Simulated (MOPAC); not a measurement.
# C2H9BSSi (SMILES BC(C)[SiH2]S) at PM7

Aim: the vertical ionisation energy of C2H9BSSi at PM7, from 2 runs. 

The results are computed with MOPAC 23.2.5.

17 further runs of the same task are left out: 1 that didn't finish, 16 set aside as unsound or not needed.

### Step 1. Starting point

The species is C2H9BSSi (14 atoms), meant as a singlet with charge 0. As SMILES, `BC(C)[SiH2]S`. Geometry: optimised at PM7. This is one conformer, not always the lowest.

Bond lengths: B1–C2 1.577 Å, C2–C3 1.532 Å, C2–Si4 1.866 Å, Si4–S5 2.129 Å, B1–H6 1.178 Å, B1–H7 1.178 Å, C2–H8 1.129 Å, C3–H9 1.100 Å, C3–H10 1.102 Å, C3–H11 1.101 Å, Si4–H12 1.461 Å, Si4–H13 1.463 Å, S5–H14 1.353 Å. Some angles: B1–C2–C3 111.2°, B1–C2–Si4 104.8°, C3–C2–Si4 114.5°, C2–Si4–S5 112.5°, B1–C2–H8 109.9°, C3–C2–H8 108.1°, Si4–C2–H8 108.3°, C2–B1–H6 124.0°, C2–B1–H7 123.5°, C2–C3–H9 114.4°.

### Step 2. The harmonic vibrations at PM7

mol.mop reads:

```
pm7 force thermo(298,398,100) threads=1 aux(precision=6)
C2H9BSSi, PM7

B     -0.955649 +1     1.267576 +1    -0.033848 +1
C     -0.251116 +1    -0.038582 +1     0.500353 +1
C      0.780634 +1     0.290614 +1     1.583566 +1
Si     0.457411 +1    -0.855101 +1    -1.020690 +1
S     -0.955147 +1    -0.986251 +1    -2.607628 +1
H     -2.090225 +1     1.322939 +1    -0.347112 +1
H     -0.438091 +1     2.326191 +1    -0.048953 +1
H     -1.019971 +1    -0.732861 +1     0.948799 +1
H      1.566809 +1     0.991092 +1     1.263892 +1
H      0.291883 +1     0.761616 +1     2.451961 +1
H      1.286873 +1    -0.600772 +1     1.985570 +1
H      0.961090 +1    -2.172848 +1    -0.639869 +1
H      1.590366 +1    -0.086655 +1    -1.535587 +1
H     -1.906515 +1    -1.807772 +1    -2.106556 +1
```

On the command line:

```
$ mopac mol.mop
```

mol.out:

```text
MOPAC v23.2.5
PM7 CALCULATION RESULTS

 *  PM7        - The PM7 Hamiltonian to be used
 *  FORCE      - FORCE CALCULATION SPECIFIED
 *  THREADS=1  - MULTI-THREADING NOT USED
 *  AUX        - OUTPUT AUXILIARY INFORMATION
 *  THERMO     - THERMODYNAMIC QUANTITIES TO BE CALCULATED
pm7 force thermo(298,398,100) threads=1 aux(precision=6)
 C2H9BSSi, PM7

   ATOM   CHEMICAL          X               Y               Z
  NUMBER   SYMBOL      (ANGSTROMS)     (ANGSTROMS)     (ANGSTROMS)

     1       B         -0.95564900  *   1.26757600  *  -0.03384800  *
     2       C         -0.25111600  *  -0.03858200  *   0.50035300  *
     3       C          0.78063400  *   0.29061400  *   1.58356600  *
[... 10 lines of this table left out ...]
    14       H         -1.90651500  *  -1.80777200  *  -2.10655600  *

          CARTESIAN COORDINATES

    NO.       ATOM           X           Y           Z

     1         B         -0.9556      1.2676     -0.0338
     2         C         -0.2511     -0.0386      0.5004
     3         C          0.7806      0.2906      1.5836
[... 10 lines of this table left out ...]
    14         H         -1.9065     -1.8078     -2.1066

           Empirical Formula: C2 H9 B Si S  =    14 atoms

      MOLECULAR POINT GROUP   :   C1

      RHF CALCULATION, NO. OF DOUBLY OCCUPIED LEVELS = 15

          HEAT OF FORMATION =     -18.445708 KCALS/MOLE

          CARTESIAN COORDINATE DERIVATIVES

   NUMBER  ATOM         X            Y            Z

     1       B     -0.014078    -0.000862     0.006492
     2       C      0.009439    -0.031909     0.006745
     3       C      0.008706     0.034780    -0.000258
[... 10 lines of this table left out ...]
    14       H      0.001685     0.000571    -0.020531

 DIPOLE           X         Y         Z       TOTAL
 POINT-CHG.     1.171     1.397     0.908     2.036
 HYBRID         0.060    -0.348     0.735     0.815
 SUM            1.231     1.049     1.643     2.306

          GRADIENT NORM =   0.07244

          MOLECULAR WEIGHT =  104.05

          ROTATIONAL CONSTANTS IN CM(-1)

          A =    0.20344289   B =    0.05616872   C =    0.04751969

           PRINCIPAL MOMENTS OF INERTIA IN UNITS OF 10**(-40)*GRAM-CM**2

          A =      137.5951   B =      498.3690   C =      589.0769

          ORIENTATION OF MOLECULE IN FORCE CALCULATION

    NO.       ATOM         X         Y         Z

     1          B      -1.4267    0.9906    0.9280
     2          C       0.1506    0.9906    0.9280
     3          C       0.7057    2.4182    0.9280
[... 10 lines of this table left out ...]
    14          H      -0.0067   -2.5306    0.4353

    FIRST DERIVATIVES WILL BE USED IN THE CALCULATION OF SECOND DERIVATIVES

          ESTIMATED TIME TO COMPLETE CALCULATION =        1.31 SECONDS

    FOR POINT-GROUP C1   THERE ARE   1 UNIQUE SYMMETRY FUNCTIONS.

 STEP:   1 TIME =     0.02 SECS, INTEGRAL =      0.02 TIME LEFT: 172799.97
 STEP:   2 TIME =     0.01 SECS, INTEGRAL =      0.03 TIME LEFT: 172799.96
 STEP:   3 TIME =     0.02 SECS, INTEGRAL =      0.04 TIME LEFT: 172799.94
 STEP:   4 TIME =     0.02 SECS, INTEGRAL =      0.06 TIME LEFT: 172799.93
 STEP:   5 TIME =     0.03 SECS, INTEGRAL =      0.09 TIME LEFT: 172799.90
 STEP:   6 TIME =     0.03 SECS, INTEGRAL =      0.11 TIME LEFT: 172799.87
 STEP:   7 TIME =     0.02 SECS, INTEGRAL =      0.14 TIME LEFT: 172799.85
 STEP:   8 TIME =     0.02 SECS, INTEGRAL =      0.15 TIME LEFT: 172799.83
 STEP:   9 TIME =     0.01 SECS, INTEGRAL =      0.16 TIME LEFT: 172799.82
 STEP:  10 TIME =     0.01 SECS, INTEGRAL =      0.18 TIME LEFT: 172799.81
 STEP:  11 TIME =     0.02 SECS, INTEGRAL =      0.19 TIME LEFT: 172799.79
 STEP:  12 TIME =     0.02 SECS, INTEGRAL =      0.21 TIME LEFT: 172799.78
 STEP:  13 TIME =     0.02 SECS, INTEGRAL =      0.23 TIME LEFT: 172799.76
 STEP:  14 TIME =     0.02 SECS, INTEGRAL =      0.24 TIME LEFT: 172799.74
 STEP:  15 TIME =     0.02 SECS, INTEGRAL =      0.26 TIME LEFT: 172799.73
 STEP:  16 TIME =     0.02 SECS, INTEGRAL =      0.27 TIME LEFT: 172799.71
 STEP:  17 TIME =     0.02 SECS, INTEGRAL =      0.29 TIME LEFT: 172799.70
 STEP:  18 TIME =     0.01 SECS, INTEGRAL =      0.30 TIME LEFT: 172799.68
 STEP:  19 TIME =     0.01 SECS, INTEGRAL =      0.31 TIME LEFT: 172799.67
 STEP:  20 TIME =     0.02 SECS, INTEGRAL =      0.33 TIME LEFT: 172799.66
 STEP:  21 TIME =     0.02 SECS, INTEGRAL =      0.34 TIME LEFT: 172799.64
 STEP:  22 TIME =     0.01 SECS, INTEGRAL =      0.36 TIME LEFT: 172799.63
 STEP:  23 TIME =     0.01 SECS, INTEGRAL =      0.37 TIME LEFT: 172799.62
 STEP:  24 TIME =     0.01 SECS, INTEGRAL =      0.38 TIME LEFT: 172799.61
 STEP:  25 TIME =     0.02 SECS, INTEGRAL =      0.39 TIME LEFT: 172799.59
 STEP:  26 TIME =     0.02 SECS, INTEGRAL =      0.41 TIME LEFT: 172799.57
 STEP:  27 TIME =     0.01 SECS, INTEGRAL =      0.42 TIME LEFT: 172799.56
 STEP:  28 TIME =     0.01 SECS, INTEGRAL =      0.43 TIME LEFT: 172799.55
 STEP:  29 TIME =     0.01 SECS, INTEGRAL =      0.45 TIME LEFT: 172799.54
 STEP:  30 TIME =     0.01 SECS, INTEGRAL =      0.46 TIME LEFT: 172799.53
 STEP:  31 TIME =     0.02 SECS, INTEGRAL =      0.47 TIME LEFT: 172799.51
 STEP:  32 TIME =     0.02 SECS, INTEGRAL =      0.49 TIME LEFT: 172799.50
 STEP:  33 TIME =     0.02 SECS, INTEGRAL =      0.50 TIME LEFT: 172799.48
 STEP:  34 TIME =     0.01 SECS, INTEGRAL =      0.52 TIME LEFT: 172799.47
 STEP:  35 TIME =     0.01 SECS, INTEGRAL =      0.53 TIME LEFT: 172799.46
 STEP:  36 TIME =     0.01 SECS, INTEGRAL =      0.54 TIME LEFT: 172799.45
 STEP:  37 TIME =     0.02 SECS, INTEGRAL =      0.55 TIME LEFT: 172799.43
 STEP:  38 TIME =     0.02 SECS, INTEGRAL =      0.57 TIME LEFT: 172799.41
 STEP:  39 TIME =     0.01 SECS, INTEGRAL =      0.58 TIME LEFT: 172799.40
[... 33 lines left out ...]
          HEAT OF FORMATION =     -18.445708 KCALS/MOLE
[... 55 lines left out ...]
           MASS-WEIGHTED COORDINATE ANALYSIS (NORMAL COORDINATES)
[... 55 lines left out ...]
 TRANSITION DIPOLE   0.0744         C  2 -- C  3         +12.2% (999.0%)      0.0%
[... 7 lines left out ...]
 TRANSITION DIPOLE   0.1146         B  1 -- Si 4         +11.0% (226.0%)      1.5%
[... 7 lines left out ...]
 TRANSITION DIPOLE   0.5225         C  3 -- H 11          +9.1% ( 49.6%)     11.3%
[... 7 lines left out ...]
 TRANSITION DIPOLE   0.0569         C  3 -- H  9         +31.6% (304.8%)      0.1%
[... 7 lines left out ...]
 TRANSITION DIPOLE   0.1475         B  1 -- H  6         +21.3% (127.6%)      3.2%
[... 7 lines left out ...]
 TRANSITION DIPOLE   0.1740         B  1 -- Si 4         +12.8% (149.1%)     95.3%
[... 7 lines left out ...]
 TRANSITION DIPOLE   0.1536         C  3 -- H  9         +16.4% (192.3%)      0.1%
[... 7 lines left out ...]
 TRANSITION DIPOLE   0.1582         B  1 -- C  2         +16.3% (139.0%)      0.0%
[... 7 lines left out ...]
 TRANSITION DIPOLE   0.3289         Si 4 -- H 12         +22.9% ( 84.9%)      8.0%
[... 7 lines left out ...]
 TRANSITION DIPOLE   1.1888         C  2 -- Si 4         +15.4% ( 70.1%)      0.0%
[... 7 lines left out ...]
 TRANSITION DIPOLE   0.2636         B  1 -- C  2         +11.5% ( 61.6%)      8.2%
[... 7 lines left out ...]
 TRANSITION DIPOLE   0.1129         Si 4 -- H 13         +27.6% ( 63.2%)      5.0%
[... 7 lines left out ...]
 TRANSITION DIPOLE   0.9858         B  1 -- H  7         +15.4% ( 53.5%)      0.6%
[... 7 lines left out ...]
 TRANSITION DIPOLE   0.2542         S  5 -- H 14         +21.6% ( 56.3%)      1.2%
[... 7 lines left out ...]
 TRANSITION DIPOLE   0.3113         B  1 -- H  6         +18.5% ( 63.5%)     13.8%
[... 7 lines left out ...]
 TRANSITION DIPOLE   0.3231         S  5 -- H 14         +16.7% ( 42.5%)      2.4%
[... 7 lines left out ...]
 TRANSITION DIPOLE   0.1443         Si 4 -- H 12         +43.8% ( 56.7%)      1.5%
[... 7 lines left out ...]
 TRANSITION DIPOLE   0.8425         B  1 -- H  7         +11.5% ( 51.2%)     61.2%
[... 7 lines left out ...]
 TRANSITION DIPOLE   0.2739         B  1 -- H  6         +18.7% ( 54.0%)      4.7%
[... 7 lines left out ...]
 TRANSITION DIPOLE   0.7098         B  1 -- H  6         +13.7% ( 40.9%)      0.9%
[... 7 lines left out ...]
 TRANSITION DIPOLE   0.3772         C  3 -- H 10         +20.8% ( 58.1%)     12.3%
[... 7 lines left out ...]
 TRANSITION DIPOLE   0.2059         C  3 -- H 11         +17.3% ( 65.2%)      0.2%
[... 7 lines left out ...]
 TRANSITION DIPOLE   0.4555         B  1 -- C  2         +17.6% ( 62.2%)     89.7%
[... 7 lines left out ...]
 TRANSITION DIPOLE   0.2582         C  2 -- C  3         +11.2% ( 39.1%)     29.2%
[... 5 lines left out ...]
 VIBRATION         25   25A           ATOM PAIR      ENERGY CONTRIBUTION    RADIAL
 FREQUENCY          1298.22         C  3 -- H  9         +51.9% ( 61.3%)      0.0%
 TRANSITION DIPOLE   0.5128         C  3 -- H 11         +22.4% ( 40.3%)      7.2%
 TRAVEL (Ang.)       0.3644         C  3 -- H 10         +21.5% ( 39.5%)      8.0%
 REDUCED MASS        0.3911         C  2 -- C  3          +3.2% ( 15.2%)      0.4%
 EFFECTIVE MASS      1.4006
 FORCE CONSTANT      0.3884

 VIBRATION         26   26A           ATOM PAIR      ENERGY CONTRIBUTION    RADIAL
 FREQUENCY          1303.76         C  3 -- H 11         +39.8% ( 53.6%)      0.7%
 TRANSITION DIPOLE   0.4631         C  3 -- H 10         +38.2% ( 52.5%)      0.8%
 TRAVEL (Ang.)       0.3775         C  3 -- H  9         +17.9% ( 36.0%)     17.9%
 REDUCED MASS        0.3628         C  2 -- C  3          +3.0% ( 14.7%)     22.8%
 EFFECTIVE MASS      1.3494
 FORCE CONSTANT      0.3634

 VIBRATION         27   27A           ATOM PAIR      ENERGY CONTRIBUTION    RADIAL
 FREQUENCY          1406.96         C  3 -- H 10         +32.2% ( 53.9%)      1.0%
 TRANSITION DIPOLE   0.7631         C  3 -- H 11         +31.1% ( 52.9%)      1.2%
 TRAVEL (Ang.)       0.3621         C  3 -- H  9         +28.5% ( 50.7%)      1.5%
 REDUCED MASS        0.3654         C  2 -- C  3          +3.9% ( 18.8%)     93.1%
 EFFECTIVE MASS      1.7846
 FORCE CONSTANT      0.4262

 VIBRATION         28   28A           ATOM PAIR      ENERGY CONTRIBUTION    RADIAL
 FREQUENCY          2286.38         Si 4 -- H 13         +79.3% ( 89.8%)     99.6%
 TRANSITION DIPOLE   0.3949         Si 4 -- H 12         +20.0% ( 45.2%)     94.3%
 TRAVEL (Ang.)       0.2081         B  1 -- Si 4          +0.2% (  4.7%)      5.4%
 REDUCED MASS        0.6811         Si 4 -- S  5          +0.2% (  4.7%)      0.5%
 EFFECTIVE MASS      1.3890
 FORCE CONSTANT      2.0978

 VIBRATION         29   29A           ATOM PAIR      ENERGY CONTRIBUTION    RADIAL
 FREQUENCY          2294.54         Si 4 -- H 12         +80.2% ( 89.3%)     99.6%
 TRANSITION DIPOLE   0.2820         Si 4 -- H 13         +19.5% ( 44.0%)     92.3%
 TRAVEL (Ang.)       0.2097         B  1 -- Si 4          +0.1% (  3.4%)     75.4%
 REDUCED MASS        0.6685         Si 4 -- S  5          +0.1% (  3.4%)     24.9%
 EFFECTIVE MASS      1.2310
 FORCE CONSTANT      2.0737

 VIBRATION         30   30A           ATOM PAIR      ENERGY CONTRIBUTION    RADIAL
 FREQUENCY          2492.69         S  5 -- H 14         +99.9% (100.0%)    100.0%
 TRANSITION DIPOLE   0.8218
 TRAVEL (Ang.)       0.1664
 REDUCED MASS        0.9768
 EFFECTIVE MASS      1.3049
 FORCE CONSTANT      3.5759

 VIBRATION         31   31A           ATOM PAIR      ENERGY CONTRIBUTION    RADIAL
 FREQUENCY          2628.85         B  1 -- H  7         +44.1% ( 66.8%)     96.3%
 TRANSITION DIPOLE   0.1814         B  1 -- H  6         +31.3% ( 56.3%)     93.1%
 TRAVEL (Ang.)       0.2769         C  2 -- H  8         +20.9% ( 46.0%)    100.0%
 REDUCED MASS        0.3346         C  3 -- H  9          +1.5% ( 12.5%)     98.5%
 EFFECTIVE MASS      1.2959
 FORCE CONSTANT      1.3624

 VIBRATION         32   32A           ATOM PAIR      ENERGY CONTRIBUTION    RADIAL
 FREQUENCY          2635.80         C  2 -- H  8         +60.9% ( 78.9%)    100.0%
 TRANSITION DIPOLE   0.3259         B  1 -- H  6         +23.8% ( 49.4%)     98.6%
 TRAVEL (Ang.)       0.2452         C  3 -- H  9          +7.3% ( 27.3%)     98.6%
 REDUCED MASS        0.4255         B  1 -- H  7          +3.4% ( 18.8%)     66.9%
 EFFECTIVE MASS      1.3393
 FORCE CONSTANT      1.7415

 VIBRATION         33   33A           ATOM PAIR      ENERGY CONTRIBUTION    RADIAL
 FREQUENCY          2656.87         B  1 -- H  7         +41.1% ( 65.9%)     97.5%
 TRANSITION DIPOLE   0.3961         B  1 -- H  6         +35.7% ( 61.4%)     96.5%
 TRAVEL (Ang.)       0.2700         C  3 -- H 11         +11.4% ( 34.7%)     98.8%
 REDUCED MASS        0.3481         C  3 -- H  9          +8.1% ( 29.2%)     96.4%
 EFFECTIVE MASS      1.5370
 FORCE CONSTANT      1.4477

 VIBRATION         34   34A           ATOM PAIR      ENERGY CONTRIBUTION    RADIAL
 FREQUENCY          2658.27         C  3 -- H 10         +50.3% ( 73.1%)     98.5%
 TRANSITION DIPOLE   0.5261         C  3 -- H 11         +40.1% ( 65.2%)     96.7%
 TRAVEL (Ang.)       0.2433         B  1 -- H  6          +3.4% ( 19.1%)     97.4%
 REDUCED MASS        0.4285         B  1 -- H  7          +3.2% ( 18.5%)     96.5%
 EFFECTIVE MASS      1.4484
 FORCE CONSTANT      1.7838

 VIBRATION         35   35A           ATOM PAIR      ENERGY CONTRIBUTION    RADIAL
 FREQUENCY          2667.35         C  3 -- H  9         +48.5% ( 71.3%)     99.6%
 TRANSITION DIPOLE   0.8454         C  3 -- H 11         +15.0% ( 39.7%)     88.0%
 TRAVEL (Ang.)       0.2882         C  2 -- H  8         +14.5% ( 39.0%)    100.0%
 REDUCED MASS        0.3044         C  3 -- H 10         +11.8% ( 35.2%)     83.7%
 EFFECTIVE MASS      1.4636
 FORCE CONSTANT      1.2762

 VIBRATION         36   36A           ATOM PAIR      ENERGY CONTRIBUTION    RADIAL
 FREQUENCY          2770.67         C  3 -- H 10         +34.9% ( 56.7%)     95.9%
 TRANSITION DIPOLE   0.4069         C  3 -- H  9         +33.0% ( 55.1%)     95.7%
 TRAVEL (Ang.)       0.2731         C  3 -- H 11         +31.7% ( 54.1%)     95.4%
 REDUCED MASS        0.3262         C  2 -- C  3          +0.3% (  4.9%)     98.6%
 EFFECTIVE MASS      1.1414
 FORCE CONSTANT      1.4754

      SYMMETRY NUMBER FOR POINT-GROUP C1  =  1

          SYSTEM IS A GROUND STATE

 C2H9BSSi, PM7

          MOLECULE IS NOT LINEAR

          THERE ARE 36 GENUINE VIBRATIONS IN THIS SYSTEM
          THIS THERMODYNAMICS CALCULATION IS LIMITED TO
          MOLECULES WHICH HAVE NO INTERNAL ROTATIONS

                    CALCULATED THERMODYNAMIC PROPERTIES
                                          *
   TEMP. (K)   PARTITION FUNCTION   H.O.F.    ENTHALPY  HEAT CAPACITY ENTROPY
                                   KCAL/MOL   CAL/MOLE    CAL/K/MOL  CAL/K/MOL

 298.00  VIB.     0.2848D+03                  3723.7688    24.9101    23.7274
         ROT.     0.2267D+06                   888.2803     2.9808    27.4860
         INT.     0.6458D+08                  4612.0492    27.8909    51.2134
[... 13 lines of this table left out ...]
         TOT.                      -14.797    9740.8650    39.8707   101.5554

   *: NOTE: HEATS OF FORMATION ARE RELATIVE TO THE
            ELEMENTS IN THEIR STANDARD STATE AT 298K
              (=  Standard Enthalpy of Formation).

            Hvib:  Zero-point energy is not included.
                   frequencies of less than zero cm-1 are not included.
            Hrot = (3/2)RT
            Htra = (3/2)RT + pV = (5/2)RT

            Heat capacity is Cp, not Cv

           FORCE CONSTANT IN CARTESIAN COORDINATES (Millidynes/A)

    ATOM   CHEMICAL       X               Y               Z
   NUMBER   SYMBOL  FORCE CONSTANT  FORCE CONSTANT  FORCE CONSTANT

      1       B        6.077503        4.390645        2.390576
      2       C        5.693851        5.960241        4.856574
      3       C        6.190175        6.521285        6.160357
[... 10 lines of this table left out ...]
     14       H        0.439824        1.092207        2.363015

 *                    *
 * JOB ENDED NORMALLY *
 *                    *

 TOTAL JOB TIME:             0.73 SECONDS

 == MOPAC DONE ==
```

It took 0.76 s on 1 thread of Intel Xeon Platinum 8259CL at 2.50GHz (Skylake/Cascade Lake), shared host.

(Continued in part 2 of 2.)
